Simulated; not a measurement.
# NaNbN: a trial structure relaxed, part 2 of 4

Aim: relax NaNbN from this start, KZnP type (P6_3/mmc, No. 194), and see where it ends.

DFT PBE, scalar-relativistic, plane waves, PAW.

### 3 Coarse relaxation

Contents of input.yaml:

```yaml
crystal:
  lattice:
    - [3.4942701023, 0.0, 0.0]
    - [-1.7471350512, 3.0261266763, 0.0]
    - [0.0, 0.0, 8.6630595289]
  atoms:
    - { symbol: Na, position: [0.3333333333, 0.6666666667, 0.75] }
    - { symbol: Na, position: [0.6666666667, 0.3333333333, 0.25] }
    - { symbol: Nb, position: [0.0, 0.0, 0.0] }
    - { symbol: Nb, position: [0.0, 0.0, 0.5] }
    - { symbol: "N", position: [0.3333333333, 0.6666666667, 0.25] }
    - { symbol: "N", position: [0.6666666667, 0.3333333333, 0.75] }
basis:
  ecutwfc: 420
kpoints:
  mp_grid: { grid: [6, 6, 2] }
hamiltonian:
  xc: pbe
scf:
  occupations: { method: gaussian, width: 0.1 }
  lower_state_search: "off"
output:
  forces: true
  stress: true
  eigenvalues: true
relax:
  adjacent_minimum: "off"
  f_tol: 0.04
  max_steps: 70
  cell: { stress_tol: 0.4 }
```

Run with:

```sh
> dft run input.yaml --threads 1 --pin off --max-ram 2560MiB --backend cpu --events-out ev --progress --plain --runs-dir out
```

The program printed:

```text
Warning: RAYON_NUM_THREADS=1 ignored (pool sized by the plan → 1); use --threads N
Engine: dft, aarch64-unknown-linux-gnu
Pseudopotentials: kind: paw
Pseudopotential: Na, paw, valence charge 9, recommended cutoff 420 eV (normal), Na.paw
Pseudopotential: Nb, paw, valence charge 13, recommended cutoff 420 eV (normal), Nb.paw
Pseudopotential: N, paw, valence charge 5, recommended cutoff 420 eV (normal), N.paw
Functional definition: PBE
  parameter kappa = 0.804
  parameter beta = 0.06672455060314922
  exchange = pbe_x(kappa = kappa, mu = beta*pi^2/3)
  correlation = pbe_c(beta = beta)
Crystal: 6 atoms, lattice volume = 91.604 Å³
Basis set: ecut = 420 eV, 1811 PW (Γ), exchange–correlation on 48×48×120 points (8 copies of the dense FFT grid, shifted against one another)
Bands: 33, of which v1, the nominal top of the filled ones, is band 27 counted from 1 (26 counted from 0)
Symmetry: 24 space group operations
Space group: P63/mmc (ITA 194), of the structure as read, at distance tolerance 4.5e-5 Å
k-points: 14 of 72
Non-local potential: Na, projectors of the file, l = 0: 3, l = 1: 2, l = 2: 1
Non-local potential: Nb, projectors of the file, l = 0: 3, l = 1: 2, l = 2: 2, l = 3: 1
Non-local potential: N, projectors of the file, l = 0: 2, l = 1: 2, l = 2: 1
PAW form: soft (Blöchl's): semilocal exchange-correlation on the pseudo side does not see the compensation charge
PAW one-centre angular grid: Na, 110 points (default); XC on 64 Gauss nodes
PAW one-centre angular grid: Nb, 590 points (default); XC on 64 Gauss nodes
PAW one-centre angular grid: N, 110 points (default); XC on 64 Gauss nodes
Initial density: superposition of atomic densities (neutral atoms: chi_scale 0, normalization atom), corrected by the library's trained network
Initial wavefunctions: pseudopotential atomic-orbital guess
Functional: x = pbe(κ = 0.804, μ = 0.2195149727645171), c = pbe(β = 0.06672455060314922)
SCF iter   1: F=—  HF=-12835.707368 eV  |F-HF|=—  |Δ(HF+E_count)|=         —  Δρ=1.22e-2  dr2=2.00e-1  ethr=1.77e-3  ⟨swp⟩=5.3  Hψ=1780  notcnv=0
preconditioner: auto → Kerker (q_TF=auto, 2.498 Å⁻¹)  [metal: Δε(μ)=0.024 eV  Ē_g=11.341 eV  σ=0.100 eV  W_gap=0.13  n_scr=24 (ndim 8)  ℏωp=22.6 eV  f_vac=0.000  D(μ)=4.04/eV (n_scr^D=36)]
SCF iter   2: F=—  HF=-12835.689343 eV  |F-HF|=—  |Δ(HF+E_count)|=   1.80e-2  Δρ=5.89e-3  dr2=5.16e-2  ethr=3.70e-4  ⟨swp⟩=1.0  Hψ=574  notcnv=0
SCF iter   3: F=—  HF=-12835.681455 eV  |F-HF|=—  |Δ(HF+E_count)|=   7.89e-3  Δρ=1.33e-3  dr2=4.52e-3  ethr=9.55e-5  ⟨swp⟩=2.0  Hψ=517  notcnv=0
SCF iter   4: F=—  HF=-12835.680383 eV  |F-HF|=—  |Δ(HF+E_count)|=   1.07e-3  Δρ=4.32e-4  dr2=3.17e-4  ethr=8.36e-6  ⟨swp⟩=2.0  Hψ=553  notcnv=0
SCF iter   5: F=—  HF=-12835.680319 eV  |F-HF|=—  |Δ(HF+E_count)|=   6.38e-5  Δρ=1.20e-4  dr2=1.24e-5  ethr=5.87e-7  ⟨swp⟩=2.1  Hψ=607  notcnv=0
SCF iter   6: F=—  HF=-12835.680066 eV  |F-HF|=—  |Δ(HF+E_count)|=   2.52e-4  Δρ=5.47e-5  dr2=1.66e-6  ethr=2.30e-8  ⟨swp⟩=2.0  Hψ=813  notcnv=0
SCF iter   7: F=—  HF=-12835.680066 eV  |F-HF|=—  |Δ(HF+E_count)|=   1.08e-7  Δρ=1.36e-5  dr2=1.22e-7  ethr=3.08e-9  ⟨swp⟩=2.0  Hψ=758  notcnv=0
SCF iter   8: F=-12835.680066 eV  HF=-12835.680066 eV  |F-HF|=1.14e-8  |Δ(HF+E_count)|=   7.66e-9  Δρ=3.85e-6  dr2=1.89e-8  ethr=1.85e-10  ⟨swp⟩=4.8  Hψ=1489  notcnv=0
SCF 1 converged in 8 iterations: F = -12835.680066 eV  dr2 = 1.89e-8
relax step   1: F+E_penalty+E_count = -12835.68006632 eV  Δ(F+E_penalty+E_count) = +0.000e0 eV  max|allowed force component| = 6.630e-17 eV/Å  Δτ_max = 0.0000 Å  P = -5.610 GPa  Ω = 91.604 Å³  (8 SCF iters, dr2 threshold 1.00e-7 eV, accepted)
Crystal: 6 atoms, lattice volume = 87.782 Å³
Basis set: ecut = 420 eV, 1701 PW (Γ), exchange–correlation on 48×48×120 points (8 copies of the dense FFT grid, shifted against one another)
Initial density: handed on by an earlier stage of this run
Initial wavefunctions: those handed on with the density
iter 1 solved again at ethr=1.35e-5 eV; its pass at ethr=3.10e-3 eV (dr2=7.29e-3 eV) is discarded
SCF iter   1: F=—  HF=-12836.236324 eV  |F-HF|=—  |Δ(HF+E_count)|=         —  Δρ=4.57e-3  dr2=7.81e-3  ethr=1.35e-5  ⟨swp⟩=2.0  Hψ=2553  notcnv=0
preconditioner: auto → Kerker (q_TF=auto, 2.516 Å⁻¹)  [metal: Δε(μ)=0.018 eV  Ē_g=11.509 eV  σ=0.100 eV  W_gap=0.10  n_scr=24 (ndim 8)  ℏωp=23.1 eV  f_vac=0.000  D(μ)=4.62/eV (n_scr^D=50)]
SCF iter   2: F=—  HF=-12836.236537 eV  |F-HF|=—  |Δ(HF+E_count)|=   2.13e-4  Δρ=2.55e-3  dr2=2.55e-3  ethr=1.35e-5  ⟨swp⟩=1.1  Hψ=464  notcnv=0
SCF iter   3: F=—  HF=-12836.236840 eV  |F-HF|=—  |Δ(HF+E_count)|=   3.03e-4  Δρ=3.81e-4  dr2=1.97e-4  ethr=4.73e-6  ⟨swp⟩=1.5  Hψ=498  notcnv=0
SCF iter   4: F=—  HF=-12836.236491 eV  |F-HF|=—  |Δ(HF+E_count)|=   3.48e-4  Δρ=1.36e-4  dr2=2.12e-5  ethr=3.65e-7  ⟨swp⟩=2.0  Hψ=636  notcnv=0
SCF iter   5: F=—  HF=-12836.236486 eV  |F-HF|=—  |Δ(HF+E_count)|=   5.60e-6  Δρ=5.54e-5  dr2=3.91e-6  ethr=3.92e-8  ⟨swp⟩=2.1  Hψ=822  notcnv=0
SCF iter   6: F=-12836.236485 eV  HF=-12836.236485 eV  |F-HF|=1.16e-7  |Δ(HF+E_count)|=   1.07e-6  Δρ=1.69e-5  dr2=2.78e-7  ethr=1.11e-9  ⟨swp⟩=3.3  Hψ=1937  notcnv=0
SCF 2 converged in 6 iterations: F = -12836.236485 eV  dr2 = 2.78e-7
relax step   2: F+E_penalty+E_count = -12836.23648471 eV  Δ(F+E_penalty+E_count) = -5.564e-1 eV  max|allowed force component| = 1.110e-16 eV/Å  Δτ_max = 0.0000 Å  P = -4.590 GPa  Ω = 87.782 Å³  energy of the carried Pulay correction = +4.690e-3 eV  (6 SCF iters, dr2 threshold 6.00e-7 eV, accepted)
Crystal: 6 atoms, lattice volume = 83.978 Å³
Basis set: ecut = 420 eV, 1641 PW (Γ), exchange–correlation on 48×48×120 points (8 copies of the dense FFT grid, shifted against one another)
iter 1 solved again at ethr=2.54e-5 eV; its pass at ethr=3.10e-3 eV (dr2=1.37e-2 eV) is discarded
SCF iter   1: F=—  HF=-12836.683967 eV  |F-HF|=—  |Δ(HF+E_count)|=         —  Δρ=5.35e-3  dr2=1.41e-2  ethr=2.54e-5  ⟨swp⟩=2.2  Hψ=2527  notcnv=0
preconditioner: auto → Kerker (q_TF=auto, 2.535 Å⁻¹)  [metal: Δε(μ)=0.026 eV  Ē_g=11.817 eV  σ=0.100 eV  W_gap=0.14  n_scr=24 (ndim 8)  ℏωp=23.6 eV  f_vac=0.000  D(μ)=5.92/eV (n_scr^D=56)]
SCF iter   2: F=—  HF=-12836.683551 eV  |F-HF|=—  |Δ(HF+E_count)|=   4.16e-4  Δρ=2.92e-3  dr2=3.45e-3  ethr=2.54e-5  ⟨swp⟩=1.7  Hψ=503  notcnv=0
SCF iter   3: F=—  HF=-12836.683808 eV  |F-HF|=—  |Δ(HF+E_count)|=   2.57e-4  Δρ=5.07e-4  dr2=1.49e-4  ethr=6.39e-6  ⟨swp⟩=2.0  Hψ=544  notcnv=0
SCF iter   4: F=—  HF=-12836.683473 eV  |F-HF|=—  |Δ(HF+E_count)|=   3.35e-4  Δρ=1.26e-4  dr2=1.74e-5  ethr=2.76e-7  ⟨swp⟩=2.0  Hψ=700  notcnv=0
SCF iter   5: F=—  HF=-12836.683471 eV  |F-HF|=—  |Δ(HF+E_count)|=   1.95e-6  Δρ=4.18e-5  dr2=1.72e-6  ethr=3.22e-8  ⟨swp⟩=2.0  Hψ=787  notcnv=0
SCF iter   6: F=-12836.683470 eV  HF=-12836.683470 eV  |F-HF|=6.82e-8  |Δ(HF+E_count)|=   3.12e-7  Δρ=1.33e-5  dr2=1.62e-7  ethr=1.11e-9  ⟨swp⟩=5.1  Hψ=1680  notcnv=0
SCF 3 converged in 6 iterations: F = -12836.683470 eV  dr2 = 1.62e-7
relax step   3: F+E_penalty+E_count = -12836.68347026 eV  Δ(F+E_penalty+E_count) = -4.470e-1 eV  max|allowed force component| = 5.705e-17 eV/Å  Δτ_max = 0.0000 Å  P = -3.002 GPa  Ω = 83.978 Å³  energy of the carried Pulay correction = +9.583e-3 eV  (6 SCF iters, dr2 threshold 6.00e-7 eV, accepted)
[... from here on, the SCF cycles and remarks between the steps are left out ...]
relax step   4: F+E_penalty+E_count = -12837.07293833 eV  Δ(F+E_penalty+E_count) = -3.895e-1 eV  max|allowed force component| = 7.401e-17 eV/Å  Δτ_max = 0.0000 Å  P = -3.370 GPa  Ω = 82.094 Å³  energy of the carried Pulay correction = +1.187e-2 eV  (6 SCF iters, dr2 threshold 6.00e-7 eV, accepted)
relax step   5: F+E_penalty+E_count = -12837.32621593 eV  Δ(F+E_penalty+E_count) = -2.533e-1 eV  max|allowed force component| = 4.549e-17 eV/Å  Δτ_max = 0.0000 Å  P = +0.279 GPa  Ω = 77.945 Å³  energy of the carried Pulay correction = +1.766e-2 eV  (6 SCF iters, dr2 threshold 6.00e-7 eV, accepted)
relax step   6: F+E_penalty+E_count = -12837.46958988 eV  Δ(F+E_penalty+E_count) = -1.434e-1 eV  max|allowed force component| = 7.093e-17 eV/Å  Δτ_max = 0.0000 Å  P = +0.278 GPa  Ω = 76.795 Å³  energy of the carried Pulay correction = +1.901e-2 eV  (6 SCF iters, dr2 threshold 6.00e-7 eV, accepted)
relax step   7: F+E_penalty+E_count = -12837.48361634 eV  Δ(F+E_penalty+E_count) = -1.403e-2 eV  max|allowed force component| = 5.937e-17 eV/Å  Δτ_max = 0.0000 Å  P = +0.508 GPa  Ω = 76.369 Å³  energy of the carried Pulay correction = +1.949e-2 eV  (6 SCF iters, dr2 threshold 6.00e-7 eV, accepted)
relax step   8: F+E_penalty+E_count = -12837.48396639 eV  Δ(F+E_penalty+E_count) = -3.500e-4 eV  max|allowed force component| = 4.009e-17 eV/Å  Δτ_max = 0.0000 Å  P = -0.220 GPa  Ω = 76.802 Å³  energy of the carried Pulay correction = +1.880e-2 eV  (6 SCF iters, dr2 threshold 6.00e-7 eV, accepted)
relax step   9: F+E_penalty+E_count = -12837.48738002 eV  Δ(F+E_penalty+E_count) = -3.414e-3 eV  max|allowed force component| = 8.211e-17 eV/Å  Δτ_max = 0.0000 Å  P = -0.508 GPa  Ω = 76.891 Å³  energy of the carried Pulay correction = +1.861e-2 eV  (6 SCF iters, dr2 threshold 6.00e-7 eV, accepted)
relax step  10: F+E_penalty+E_count = -12837.56208053 eV  Δ(F+E_penalty+E_count) = -7.470e-2 eV  max|allowed force component| = 6.399e-17 eV/Å  Δτ_max = 0.0000 Å  P = -1.706 GPa  Ω = 77.278 Å³  energy of the carried Pulay correction = +1.780e-2 eV  (6 SCF iters, dr2 threshold 6.00e-7 eV, accepted)
relax step  11: F+E_penalty+E_count = -12837.88436679 eV  Δ(F+E_penalty+E_count) = -3.223e-1 eV  max|allowed force component| = 2.274e-17 eV/Å  Δτ_max = 0.0000 Å  P = -0.548 GPa  Ω = 75.705 Å³  energy of the carried Pulay correction = +1.981e-2 eV  (6 SCF iters, dr2 threshold 6.00e-7 eV, accepted)
relax step  12: F+E_penalty+E_count = -12838.07769765 eV  Δ(F+E_penalty+E_count) = -1.933e-1 eV  max|allowed force component| = 1.291e-17 eV/Å  Δτ_max = 0.0000 Å  P = +1.420 GPa  Ω = 73.926 Å³  energy of the carried Pulay correction = +2.218e-2 eV  (6 SCF iters, dr2 threshold 6.00e-7 eV, accepted)
relax step  13: F+E_penalty+E_count = -12838.07915573 eV  Δ(F+E_penalty+E_count) = -1.458e-3 eV  max|allowed force component| = 8.288e-18 eV/Å  Δτ_max = 0.0000 Å  P = -0.473 GPa  Ω = 75.001 Å³  energy of the carried Pulay correction = +2.047e-2 eV  (6 SCF iters, dr2 threshold 6.00e-7 eV, accepted)
relax step  14: F+E_penalty+E_count = -12838.08001513 eV  Δ(F+E_penalty+E_count) = -8.594e-4 eV  max|allowed force component| = 2.024e-17 eV/Å  Δτ_max = 0.0000 Å  P = +0.011 GPa  Ω = 74.717 Å³  energy of the carried Pulay correction = +2.092e-2 eV  (6 SCF iters, dr2 threshold 5.93e-7 eV, accepted)
relax step  15: F+E_penalty+E_count = -12838.18996239 eV  Δ(F+E_penalty+E_count) = -1.099e-1 eV  max|allowed force component| = 1.426e-17 eV/Å  Δτ_max = 0.0000 Å  P = +1.619 GPa  Ω = 74.717 Å³  stress off target by 2.46e0 GPa  SCF on the basis re-selected at this cell (its energy is not comparable with the rows above)  (6 SCF iters)
relax step  16: F+E_penalty+E_count = -12838.20247829 eV  Δ(F+E_penalty+E_count) = -1.252e-2 eV  max|allowed force component| = 6.939e-18 eV/Å  Δτ_max = 0.0000 Å  P = +0.263 GPa  Ω = 75.614 Å³  energy of the carried Pulay correction = -1.476e-3 eV  (6 SCF iters, dr2 threshold 6.00e-7 eV, accepted)
relax step  17: F+E_penalty+E_count = -12838.20271531 eV  Δ(F+E_penalty+E_count) = -2.370e-4 eV  max|allowed force component| = 6.602e-18 eV/Å  Δτ_max = 0.0000 Å  P = +0.024 GPa  Ω = 75.782 Å³  energy of the carried Pulay correction = -1.753e-3 eV  (6 SCF iters, dr2 threshold 4.53e-7 eV, accepted)
iter 1 solved again at ethr=1.73e-8 eV; its pass at ethr=3.10e-3 eV (dr2=9.32e-6 eV) is discarded
SCF iter   1: F=—  HF=-12838.204080 eV  |F-HF|=—  |Δ(HF+E_count)|=         —  Δρ=2.97e-4  dr2=2.23e-6  ethr=1.73e-8  ⟨swp⟩=3.2  Hψ=3188  notcnv=0
preconditioner: auto → Kerker (q_TF=auto, 2.578 Å⁻¹)  [metal: Δε(μ)=0.055 eV  Ē_g=12.876 eV  σ=0.100 eV  W_gap=0.29  n_scr=22 (ndim 8)  ℏωp=24.9 eV  f_vac=0.000  D(μ)=3.09/eV (n_scr^D=22)]
SCF iter   2: F=—  HF=-12838.204623 eV  |F-HF|=—  |Δ(HF+E_count)|=   5.43e-4  Δρ=1.51e-4  dr2=5.07e-7  ethr=4.13e-9  ⟨swp⟩=2.0  Hψ=812  notcnv=0
SCF iter   3: F=—  HF=-12838.204703 eV  |F-HF|=—  |Δ(HF+E_count)|=   7.98e-5  Δρ=9.62e-6  dr2=1.11e-8  ethr=9.39e-10  ⟨swp⟩=2.0  Hψ=615  notcnv=0
iter 4 did not close the SCF: its close was put off for the readings that it lacked (scf_convergence_deferred on its scf_iter line)
SCF iter   4: F=-12838.204703 eV  HF=-12838.204703 eV  |F-HF|=2.69e-10  |Δ(HF+E_count)|=   2.46e-7  Δρ=1.16e-6  dr2=6.37e-10  ethr=2.06e-11  ⟨swp⟩=2.0  Hψ=664  notcnv=0
iter 5 did not close the SCF: its close was put off for the readings that it lacked (scf_convergence_deferred on its scf_iter line)
SCF iter   5: F=-12838.204703 eV  HF=-12838.204703 eV  |F-HF|=1.00e-10  |Δ(HF+E_count)|=  3.82e-10  Δρ=4.67e-7  dr2=1.50e-10  ethr=1.18e-12  ⟨swp⟩=2.0  Hψ=728  notcnv=0
SCF iter   6: F=-12838.204703 eV  HF=-12838.204703 eV  |F-HF|=7.28e-12  |Δ(HF+E_count)|=  1.35e-10  Δρ=1.38e-7  dr2=1.88e-11  ethr=1.00e-12  ⟨swp⟩=2.0  Hψ=1331  notcnv=0
SCF 18 converged in 6 iterations: F = -12838.204703 eV  dr2 = 1.88e-11
relax step  18: F+E_penalty+E_count = -12838.20470302 eV  Δ(F+E_penalty+E_count) = -1.988e-3 eV  max|allowed force component| = 1.137e-17 eV/Å  Δτ_max = 0.0000 Å  P = +0.059 GPa  Ω = 75.782 Å³  stress off target by 8.58e-2 GPa  SCF on the basis re-selected at this cell (its energy is not comparable with the rows above)  (6 SCF iters)
basis re-selected at this cell: Δ(F+E_penalty+E_count) = -1.988e-3 eV, ΔP = +0.035 GPa vs the last step (what re-selecting the basis moved, of the pressure what is left beyond the Pulay correction that the steps carried, after the strain that the cell walked since its last selection, with what the two solves' SCF thresholds leave and, on support functions, any second-order correction that the steps lacked; it is no measure of the basis error at this ecutwfc). This SCF's stress stands 8.58e-2 GPa from its target on what of the cell is left free (relax.cell.stress_tol is 4.00e-1 GPa) and its largest allowed force component is 1.14e-17 eV/Å (relax.f_tol is 4.00e-2 eV/Å): within both
SCF converged after 6 iterations
Free energy (F): -12838.204703 eV
Harris-Foulkes:  -12838.204703 eV  (|F-HF|=7.28e-12)
Internal energy: -12838.189266 eV  (E = F + TS)
E sigma→0 (E₀):  -12838.196984 eV
Entropy (-TS):   -0.015437 eV (-2.573 meV/atom)
Fermi energy:    13.477369 eV
--- Per-component energies (eV) ---
  E_band       = -470.846517
  E_kinetic    = 1284.441196
  E_local      = -3860.407378  (includes V_loc(G=0)·N_el)
  E_nonlocal   = 569.923878
  E_hartree    = 1269.982819
  E_xc         = -546.254453
  E_vxc        = -675.123431  (∫ρ·V_xc dr)
  E_paw        = -6926.567917  (= ΣΔE_a)
  E_vpaw       = -329.646620  (= ΣTr[D̂ρ^β])
  E_aug_tail   = 0.000244  (compensation charges beyond the density's cutoff)
  E_ewald      = -4629.307654
  E_smearing   = -0.015437  (= −TS)
  E_closure    = 0.000000  (closes the sum)
  Σ components = -12838.204703   (vs F -12838.204703, Δ=0.00e0)
--- Forces (eV/Å), atoms counted from 1 ---
  atom   1  Na    -0.00000000     0.00000000    -0.00000000
  atom   2  Na     0.00000000    -0.00000000     0.00000000
  atom   3  Nb    -0.00000000     0.00000000     0.00000000
  atom   4  Nb     0.00000000    -0.00000000    -0.00000000
  atom   5  N      0.00000000     0.00000000    -0.00000000
  atom   6  N      0.00000000    -0.00000000     0.00000000
  max |Σ_I F_I| component: 1.16e-18 eV/Å
--- Stress (GPa, compression-positive) ---
        0.085807       0.000000      -0.000000
        0.000000       0.085807      -0.000000
       -0.000000      -0.000000       0.004771
  P = ⅓ Tr σ = 0.0588 GPa (0.588 kbar)
--- Band table (eV; the first three rows and the last of 14) ---
  k-point 0: bands = ["-42.0244", "-41.7437", "-38.4079", "-38.4075", "-18.9391", "-18.1591", "-18.1591", "-17.9044", "-17.9044", "-17.0345", "-10.4253", "-10.4164", "-10.4164", "-10.3607", "-10.3607", "-10.3418", "-0.7837", "0.1940", "8.6490", "8.8191", "8.8191", "10.0848", "11.2255", "11.2255", "11.5820", "11.5820", "11.9585", "13.3960", "13.3960", "13.8324", "16.5735", "16.5735", "16.5788"]
  k-point 1: bands = ["-41.8864", "-41.8864", "-38.4075", "-38.4075", "-18.0340", "-18.0340", "-18.0336", "-18.0336", "-18.0336", "-18.0336", "-10.3882", "-10.3882", "-10.3882", "-10.3882", "-10.3882", "-10.3882", "-0.2792", "-0.2792", "9.6706", "9.6706", "9.7516", "9.7516", "9.7516", "9.7516", "12.9763", "12.9763", "12.9763", "12.9763", "13.5358", "13.5358", "15.7806", "15.7806", "15.7806"]
  k-point 2: bands = ["-42.0231", "-41.7433", "-38.4085", "-38.4080", "-18.9400", "-18.1680", "-18.1635", "-17.9152", "-17.9066", "-17.0335", "-10.4140", "-10.4119", "-10.4085", "-10.3802", "-10.3641", "-10.3479", "-0.6329", "0.1242", "8.9190", "8.9396", "9.1453", "9.6490", "10.5621", "10.7139", "11.3068", "11.8666", "12.2260", "13.6467", "14.1791", "14.7725", "15.9497", "16.2964", "16.5578"]
  k-point 13: bands = ["-41.8822", "-41.8822", "-38.4102", "-38.4102", "-18.0745", "-18.0745", "-18.0518", "-18.0518", "-18.0346", "-18.0346", "-10.4113", "-10.4113", "-10.3915", "-10.3915", "-10.3664", "-10.3664", "-0.0450", "-0.0450", "8.9955", "8.9955", "9.8798", "9.8798", "10.2790", "10.2790", "13.3188", "13.3188", "13.5210", "13.5210", "14.1501", "14.1501", "14.5886", "14.5886", "16.2481"]
--- Relaxed structure (16 steps of the walk, 16 accepted, 2 SCFs on fresh bases) ---
  F+E_penalty+E_count = -12838.20470302 eV   max|allowed force component| = 1.137e-17 eV/Å   (the final SCF, on the basis selected at the relaxed cell)
  cell:  # Å, volume = 75.7825 Å³
    - [4.092559631285029, 3.381024199404679e-11, 0.0]
    - [-2.0462798156717947, 3.5442606071786056, 0.0]
    - [0.0, 0.0, 5.224539238914458]
  atoms:
    - { symbol: Na, position: [0.33333333333333326, 0.6666666666666664, 0.7500000000000001] }
    - { symbol: Na, position: [0.6666666666666665, 0.3333333333333332, 0.25] }
    - { symbol: Nb, position: [4.115967376618855e-34, 9.619711155104278e-35, 9.214888481703887e-37] }
    - { symbol: Nb, position: [-3.599335241822667e-34, -2.6917236282424676e-34, 0.5] }
    - { symbol: N, position: [0.33333333333333326, 0.6666666666666664, 0.25] }
    - { symbol: N, position: [0.6666666666666665, 0.3333333333333332, 0.7500000000000001] }
```

Run time: 44 s. Hardware: 1 thread of Arm Neoverse V1, shared host; peak memory 0.36 GiB.

The steps of the relaxation:

| step | energy from step 1 (eV/cell) | largest force component (eV/Å) | pressure (GPa) | volume (Å³) |
| --- | --- | --- | --- | --- |
| 1 | 0.0000 | 0.0000 | -5.61 | 91.60 |
| 2 | -0.5564 | 0.0000 | -4.59 | 87.78 |
| 3 | -1.0034 | 0.0000 | -3.00 | 83.98 |
| 4 | -1.3929 | 0.0000 | -3.37 | 82.09 |
| 5 | -1.6461 | 0.0000 | 0.28 | 77.94 |
| 6 | -1.7895 | 0.0000 | 0.28 | 76.80 |
| 7 | -1.8035 | 0.0000 | 0.51 | 76.37 |
| 8 | -1.8039 | 0.0000 | -0.22 | 76.80 |
| 9 | -1.8073 | 0.0000 | -0.51 | 76.89 |
| 10 | -1.8820 | 0.0000 | -1.71 | 77.28 |
| 11 | -2.2043 | 0.0000 | -0.55 | 75.70 |
| 12 | -2.3976 | 0.0000 | 1.42 | 73.93 |
| 13 | -2.3991 | 0.0000 | -0.47 | 75.00 |
| 14 | -2.3999 | 0.0000 | 0.01 | 74.72 |
| 15 | -2.5099 | 0.0000 | 1.62 | 74.72 |
| 16 | -2.5224 | 0.0000 | 0.26 | 75.61 |
| 17 | -2.5226 | 0.0000 | 0.02 | 75.78 |
| 18 | -2.5246 | 0.0000 | 0.06 | 75.78 |

Step 1 is the start. Steps 15, 18 each repeat the geometry before them on a plane-wave basis chosen anew, so the energy can jump there without any move.

|  | before | after | change |
| --- | --- | --- | --- |
| a (Å) | 3.494 | 4.093 | +17.1 % |
| b (Å) | 3.494 | 4.093 | +17.1 % |
| c (Å) | 8.663 | 5.225 | -39.7 % |
| volume (Å³/atom) | 15.27 | 12.63 | -17.3 % |
| shortest distance (Å) | 2.017 | 2.363 | +17.1 % |
| space group (0.01 Å) | P6_3/mmc | P6_3/mmc | same |

The run keeps the 24 symmetry operations of the start, so it could not have lowered the symmetry.

[end of part 2 of 4]
